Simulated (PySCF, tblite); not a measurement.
# C3H9NOSi2: geometry, infrared bands and NMR shifts

Wanted: the infrared bands and NMR shifts of C3H9NOSi2 (`O=CN[SiH]1C[SiH2]C1`), by calculation.

The runs use tblite 0.8.0 and PySCF 2.14.0, with density-fitted response routines of our own; the level of theory stands in each step. All values are computed, except where a source is named. Atoms are numbered from 0 throughout.

## (1) The starting structure

16 atoms, charge 0, multiplicity 1; geometry from: force field or distance geometry start.

Bonds of the start (Å): O0–C1 1.26, C1–N2 1.42, N2–Si3 1.79, Si3–C4 1.87, C4–Si5 1.88, Si5–C6 1.88, C6–Si3 1.89, C1–H7 1.11, N2–H8 1.05, Si3–H9 1.45, C4–H10 1.12, C4–H11 1.09, Si5–H12 1.46, Si5–H13 1.44, C6–H14 1.10, C6–H15 1.11.

## (2) Geometry optimisation with GFN2-xTB

The job: settings as JSON, then the geometry in Å.

```
{"job": {"kind": "relax", "xc": "GFN2-xTB", "basis": "xTB"}, "charge": 0, "multiplicity": 1}
O      3.188800     0.199000     0.624100
C      2.828200    -0.887100     0.093700
N      1.524800    -1.094400    -0.438100
Si     0.330300     0.234100    -0.396700
C     -1.349100    -0.153600    -1.120500
Si    -2.071300     0.937000     0.234000
C     -0.582000     0.390400     1.249300
H      3.563300    -1.712300     0.067900
H      1.230800    -1.998700    -0.872700
H      0.863600     1.529100    -0.775800
H     -1.549400     0.355700    -2.101400
H     -1.721200    -1.175100    -1.010000
H     -1.969000     2.363800    -0.061100
H     -3.340300     0.437500     0.698300
H     -0.116000     1.161600     1.871500
H     -0.839100    -0.578100     1.728700
```

Run with:

```
$ OMP_NUM_THREADS=1 python probes_run.py task.json out
```

One launch serves the whole session: the jobs run in the order shown.

The program printed:

```text
step      E/eV     max force
  0    -582.58013    4.096
  1    -582.87875    3.658
  2    -583.05116    1.039
  3    -583.16186    0.827
  4    -583.24224    0.871
  5    -583.29184    0.672
  6    -583.32898    0.377
  7    -583.34809    0.349
  8    -583.36412    0.364
  9    -583.37451    0.270
 10    -583.38180    0.226
 11    -583.38753    0.203
 12    -583.39487    0.292
 13    -583.40309    0.262
 14    -583.41057    0.252
 15    -583.41624    0.184
 16    -583.42028    0.135
 17    -583.42328    0.142
 18    -583.42570    0.137
 19    -583.42808    0.113
 20    -583.43102    0.160
 21    -583.43428    0.167
 22    -583.43706    0.141
 23    -583.43939    0.161
 24    -583.44202    0.213
 25    -583.44535    0.254
 26    -583.44939    0.245
 27    -583.45359    0.178
 28    -583.45731    0.123
 29    -583.46032    0.113
 30    -583.46279    0.149
 31    -583.46479    0.139
 32    -583.46653    0.102
 33    -583.46839    0.125
 34    -583.47068    0.151
 35    -583.47325    0.157
 36    -583.47574    0.129
 37    -583.47814    0.116
 38    -583.48070    0.143
 39    -583.48345    0.156
 40    -583.48606    0.158
 41    -583.48839    0.122
 42    -583.49082    0.133
 43    -583.49397    0.174
 44    -583.49805    0.175
 45    -583.50223    0.148
 46    -583.50527    0.161
 47    -583.50695    0.105
 48    -583.50661    0.164
 49    -583.50873    0.102
 50    -583.50940    0.071
 51    -583.51148    0.076
 52    -583.51249    0.087
 53    -583.51389    0.100
 54    -583.51523    0.107
 55    -583.51722    0.111
 56    -583.51921    0.133
 57    -583.52097    0.102
 58    -583.52198    0.069
 59    -583.52261    0.071
 60    -583.52315    0.070
 61    -583.52398    0.073
 62    -583.52533    0.106
 63    -583.52692    0.106
 64    -583.52818    0.083
 65    -583.52894    0.072
 66    -583.52935    0.051
 67    -583.52964    0.047
 68    -583.52989    0.048
 69    -583.53016    0.037
 70    -583.53045    0.044
 71    -583.53083    0.055
 72    -583.53126    0.072
 73    -583.53174    0.078
 74    -583.53231    0.067
 75    -583.53287    0.052
 76    -583.53330    0.049
 77    -583.53365    0.051
 78    -583.53407    0.068
 79    -583.53462    0.076
 80    -583.53519    0.058
 81    -583.53560    0.045
 82    -583.53583    0.039
 83    -583.53600    0.049
 84    -583.53624    0.057
 85    -583.53658    0.055
 86    -583.53696    0.054
 87    -583.53722    0.042
 88    -583.53748    0.030
 89    -583.53765    0.028
 90    -583.53778    0.029
 91    -583.53790    0.030
 92    -583.53809    0.038
 93    -583.53836    0.038
 94    -583.53865    0.038
 95    -583.53885    0.030
 96    -583.53897    0.028
 97    -583.53907    0.032
 98    -583.53919    0.038
 99    -583.53933    0.033
100    -583.53947    0.026
101    -583.53957    0.022
102    -583.53962    0.018
103    -583.53967    0.020
104    -583.53973    0.021
105    -583.53978    0.017
106    -583.53981    0.025
107    -583.53984    0.012
108    -583.53987    0.012
109    -583.53990    0.012
110    -583.53992    0.006
```

The steps of the relaxation: (not every step is listed)

| step | energy from step 0 (eV) | largest force (eV/Å) |
| --- | --- | --- |
| 0 | 0.0000 | 4.0962 |
| 1 | -0.2986 | 3.6577 |
| 2 | -0.4710 | 1.0394 |
| 3 | -0.5817 | 0.8269 |
| 4 | -0.6621 | 0.8705 |
| 5 | -0.7117 | 0.6722 |
| 6 | -0.7488 | 0.3768 |
| 7 | -0.7680 | 0.3495 |
| 8 | -0.7840 | 0.3638 |
| 17 | -0.8431 | 0.1418 |
| 26 | -0.8693 | 0.2450 |
| 35 | -0.8931 | 0.1565 |
| 44 | -0.9179 | 0.1752 |
| 53 | -0.9338 | 0.0997 |
| 62 | -0.9452 | 0.1064 |
| 71 | -0.9507 | 0.0551 |
| 80 | -0.9551 | 0.0582 |
| 89 | -0.9575 | 0.0283 |
| 98 | -0.9591 | 0.0384 |
| 105 | -0.9596 | 0.0172 |
| 106 | -0.9597 | 0.0251 |
| 107 | -0.9597 | 0.0117 |
| 108 | -0.9597 | 0.0122 |
| 109 | -0.9598 | 0.0116 |
| 110 | -0.9598 | 0.0058 |

Distances of close pairs at the start and the end, largest changes first:

| bond | before (Å) | after (Å) | change (Å) |
| --- | --- | --- | --- |
| C1–N2 | 1.423 | 1.335 | -0.088 |
| O0–C1 | 1.261 | 1.208 | -0.053 |
| Si3–C4 | 1.869 | 1.917 | +0.048 |
| N2–H8 | 1.046 | 1.006 | -0.040 |
| C4–H10 | 1.123 | 1.085 | -0.038 |
| Si5–C6 | 1.884 | 1.921 | +0.038 |
| C4–Si5 | 1.883 | 1.917 | +0.034 |
| Si5–H13 | 1.441 | 1.466 | +0.025 |

The end geometry stands in the next job.

## (3) Vibrational analysis with GFN2-xTB

The job: settings as JSON, then the geometry in Å.

```
{"job": {"kind": "ir", "xc": "GFN2-xTB", "basis": "xTB"}, "charge": 0, "multiplicity": 1}
O      2.819668    -0.183632     0.859703
C      2.419769    -1.174491     0.295729
N      1.306114    -1.151982    -0.439729
Si     0.533310     0.433708    -0.477148
C     -1.185950     0.202495    -1.292885
Si    -2.081366     0.505520     0.374815
C     -0.361510     0.854152     1.156422
H      2.942739    -2.145597     0.352592
H      0.988340    -1.986358    -0.902379
H      1.460267     1.364756    -1.109312
H     -1.398235     0.961216    -2.039253
H     -1.381280    -0.756218    -1.764522
H     -2.995627     1.649034     0.383334
H     -2.757965    -0.678113     0.913721
H     -0.223291     1.882780     1.474926
H     -0.092584     0.231674     2.005025
```

The program printed:

```text
mode    cm-1     km/mol
  1      44.1      0.83
  2      72.3      8.69
  3      96.1     16.70
  4     160.2     10.99
  5     182.4      2.02
  6     280.5     37.45
  7     357.4      8.85
  8     435.8     34.54
  9     485.8      0.19
 10     526.0     77.05
 11     551.0      3.84
 12     607.8     63.77
 13     608.5     25.33
 14     618.6     12.75
 15     637.1     56.78
 16     684.6      1.63
 17     702.3    136.28
 18     718.7    187.40
 19     755.3    184.69
 20     769.5    356.88
 21     793.4    141.11
 22     816.1    139.97
 23     909.0      0.64
 24     937.6      7.57
 25     955.1      8.81
 26    1083.1    112.05
 27    1088.6      7.83
 28    1138.8      0.26
 29    1338.2    149.85
 30    1376.2    234.63
 31    1454.0      8.66
 32    1469.7      3.80
 33    1733.6    463.52
 34    2226.1    419.11
 35    2246.8    310.76
 36    2306.8    339.97
 37    2787.7    196.92
 38    3014.4     22.44
 39    3019.7     33.91
 40    3030.4     12.89
 41    3032.7     29.50
 42    3480.5      1.56
```

The strongest bands and the atoms that carry them (share of the mass-weighted mode):

| cm⁻¹ | km/mol | atoms |
| --- | --- | --- |
| 719 | 187.4 | C4 20 %, C6 12 %, H11 12 %, H9 11 % |
| 770 | 356.9 | H13 17 %, Si3 14 %, H12 13 %, C4 11 % |
| 1376 | 234.6 | H7 37 %, C1 30 %, N2 20 % |
| 1734 | 463.5 | C1 62 %, O0 35 % |
| 2226 | 419.1 | H13 89 % |
| 2247 | 310.8 | H12 90 % |
| 2307 | 340.0 | H9 97 % |
| 2788 | 196.9 | H7 94 % |

## (4) Shielding tensors: PBE0/pcSseg-1

The job, as its differences from that of step 3:

```diff
@@ -1,2 +1,2 @@
-{"job": {"kind": "ir", "xc": "GFN2-xTB", "basis": "xTB"}, "charge": 0, "multiplicity": 1}
+{"job": {"kind": "nmr", "xc": "PBE0", "basis": "pcSseg-1"}, "charge": 0, "multiplicity": 1}
 O      2.819668    -0.183632     0.859703
```

Level: GIAO PBE0/pcSseg-1 NMR shielding, non-relativistic, gas phase.

The program printed:

```text
coarse grid: 14240 points
cycle   1  E = -827.9370142266  dE =  9.298e-01  |g| = 9.102e-01  |ddm| = 3.648e+00
cycle   2  E = -827.4485347791  dE =  4.885e-01  |g| = 1.783e+00  |ddm| = 2.369e+00
cycle   3  E = -828.0938507110  dE = -6.453e-01  |g| = 2.935e-01  |ddm| = 1.845e+00
cycle   4  E = -828.1111305615  dE = -1.728e-02  |g| = 8.191e-02  |ddm| = 2.695e-01
cycle   5  E = -828.1125590829  dE = -1.429e-03  |g| = 1.834e-02  |ddm| = 7.353e-02
cycle   6  E = -828.1126281714  dE = -6.909e-05  |g| = 5.555e-03  |ddm| = 1.788e-02
cycle   7  E = -828.1126346889  dE = -6.517e-06  |g| = 1.647e-03  |ddm| = 5.560e-03
final grid: 128024 points
cycle   8  E = -828.1603441553  dE = -5.301e-06  |g| = 1.369e-02  |ddm| = 2.327e-02
cycle   9  E = -828.1602473840  dE =  9.677e-05  |g| = 2.616e-02  |ddm| = 2.744e-02
cycle  10  E = -828.1603808700  dE = -1.335e-04  |g| = 2.581e-03  |ddm| = 1.869e-02
cycle  11  E = -828.1603823893  dE = -1.519e-06  |g| = 2.605e-04  |ddm| = 2.387e-03
cycle  12  E = -828.1603824047  dE = -1.539e-08  |g| = 8.771e-05  |ddm| = 3.428e-04
cycle  13  E = -828.1603824064  dE = -1.670e-09  |g| = 2.626e-05  |ddm| = 1.031e-04
cycle  14  E = -828.1603824065  dE = -1.373e-10  |g| = 6.970e-06  |ddm| = 2.788e-05
converged SCF energy = -828.1603824065

GIAO shielding tensors (ppm)
atom      isotropic    diamagn.    paramagn.     s11        s22        s33       span
  0 O     -112.431     403.290    -515.721   -399.474   -227.862    290.044    689.518
  1 C       18.615     244.432    -225.817    -67.976     25.899     97.923    165.899
  2 N      129.490     330.412    -200.922     20.635    146.498    221.337    200.702
  3 Si     359.536     881.394    -521.858    331.311    364.022    383.274     51.962
  4 C      188.002     260.134     -72.131    166.366    194.167    203.475     37.109
  5 Si     389.671     880.951    -491.280    364.632    374.928    429.453     64.821
  6 C      180.557     259.387     -78.830    157.679    182.944    201.047     43.368
  7 H       23.286      25.239      -1.953     19.700     22.359     27.797      8.097
  8 H       26.980      34.353      -7.373     23.054     27.063     30.822      7.768
  9 H       25.937      30.115      -4.178     22.553     24.206     31.053      8.501
 10 H       31.051      31.386      -0.335     27.167     27.943     38.043     10.876
 11 H       31.378      33.002      -1.624     27.104     28.395     38.634     11.529
 12 H       26.930      29.429      -2.499     23.770     24.672     32.348      8.579
 13 H       26.953      29.905      -2.952     24.206     24.586     32.068      7.862
 14 H       30.748      31.491      -0.743     26.508     28.295     37.441     10.933
 15 H       30.836      32.952      -2.116     26.686     28.466     37.356     10.670
```

Wall time 46 s (1 thread of Arm Neoverse N1, shared host); peak memory 0.81 GiB.

The references, computed at this level on geometries of the same kind, shield at (ppm): ¹H TMS 31.72, ¹³C TMS 186.9, ²⁹Si TMS 349.2, ¹⁵N NH3 267.7, ¹⁷O H2O 336.1. Their shielding less the atom's gives the shift. The references are single molecules in the gas phase, so shifts against H2O, NH3, PH3, H3PO4 or CFCl3 are not on the usual liquid scales and can be off by tens of ppm. Atoms listed in one row are averaged.

| atoms | environment | σ (ppm) | δ (ppm) | δ scaled to CDCl3 |
| --- | --- | --- | --- | --- |
| C1 | amide carbonyl carbon | 18.6 | 168.3 | 162.4 |
| C4, C6 | sp3 CH2 bonded to 2 Si | 184.3 | 2.6 | 0.7 |
| H7 | hydrogen on an amide carbonyl carbon | 23.29 | 8.43 | 8.05 |
| H9 | hydrogen on a silicon bonded to 2 C, N, in a 4-membered ring | 25.94 | 5.78 | – |
| H12 | hydrogen on a silicon bonded to 2 C, in a 4-membered ring | 26.93 | 4.79 | – |
| H13 | hydrogen on a silicon bonded to 2 C, in a 4-membered ring | 26.95 | 4.76 | – |
| H8 | hydrogen on an amide-type nitrogen | 26.98 | 4.74 | – |
| H10, H14 | hydrogen on an sp3 CH2 bonded to 2 Si | 30.90 | 0.82 | 0.88 |
| H11, H15 | hydrogen on an sp3 CH2 bonded to 2 Si | 31.11 | 0.61 | 0.68 |
| O0 | amide-type carbonyl oxygen | -112.4 | 448.5 | – |
| N2 | amide-type nitrogen | 129.5 | 138.2 | – |
| Si3 | silicon bonded to 2 C, N, H, in a 4-membered ring | 359.5 | -10.4 | – |
| Si5 | silicon bonded to 2 C, 2 H, in a 4-membered ring | 389.7 | -40.5 | – |

The scaled column applies a straight-line fit of computed shieldings to shifts measured in CDCl3 (root-mean-square error 0.16 ppm for H, 1.9 ppm for C).

The run also stored atomic charges by several schemes (e):

| atoms | Mulliken | IAO | Hirshfeld | ESP fit |
| --- | --- | --- | --- | --- |
| O0 | -0.44 | -0.48 | -0.26 | -0.54 |
| C1 | 0.40 | 0.32 | 0.14 | 0.59 |
| N2 | -0.61 | -0.60 | -0.20 | -0.78 |
| Si3 | 0.98 | 1.03 | 0.40 | 0.87 |
| C4, C6 | -0.84 | -0.85 | -0.26 | -0.66 |
| Si5 | 0.64 | 0.76 | 0.34 | 0.58 |

Mayer bond orders: O0–C1 1.83, C1–N2 1.21, N2–Si3 0.80, Si3–C4 0.89, C4–Si5 0.91, Si5–C6 0.92, C6–Si3 0.91.

Ring of atoms Si3, C4, Si5, C6: NICS(0) 0.8, NICS(1) -1.0, NICS(1)zz 4.7 ppm (means of both faces).

## (5) Results

| quantity | value |
| --- | --- |
| strongest single infrared mode (GFN2-xTB) | 1734 cm⁻¹, 464 km/mol |
| zero-point energy (GFN2-xTB) | 70.8 kcal/mol |
| ¹³C shifts against TMS (PBE0/pcSseg-1, means over atoms taken as alike) | 168.3, 2.6 ppm |
| ¹H shifts against TMS (PBE0/pcSseg-1, means over atoms taken as alike) | 8.43, 5.78, 4.79, 4.76, 4.74, 0.82, 0.61 ppm |
| ¹⁷O shifts against H2O (PBE0/pcSseg-1) | 448.5 ppm |
| ¹⁵N shifts against NH3 (PBE0/pcSseg-1) | 138.2 ppm |
| ²⁹Si shifts against TMS (PBE0/pcSseg-1) | -10.4, -40.5 ppm |

The optimisation took 110 steps and gained 0.960 eV; among the close pairs (by a distance rule), C1–N2 changed most, from 1.423 to 1.335 Å. No mode is imaginary among the 42: a minimum at this level. The strongest single mode, at 1734 cm⁻¹, moves mainly C1 and O0. GFN2-xTB is a fitted tight-binding method: band positions and strengths are rough. Its intensities can rank the bands wrongly. At PBE0/pcSseg-1: The largest span, 690 ppm, is at O0, where the paramagnetic term is -516 ppm.
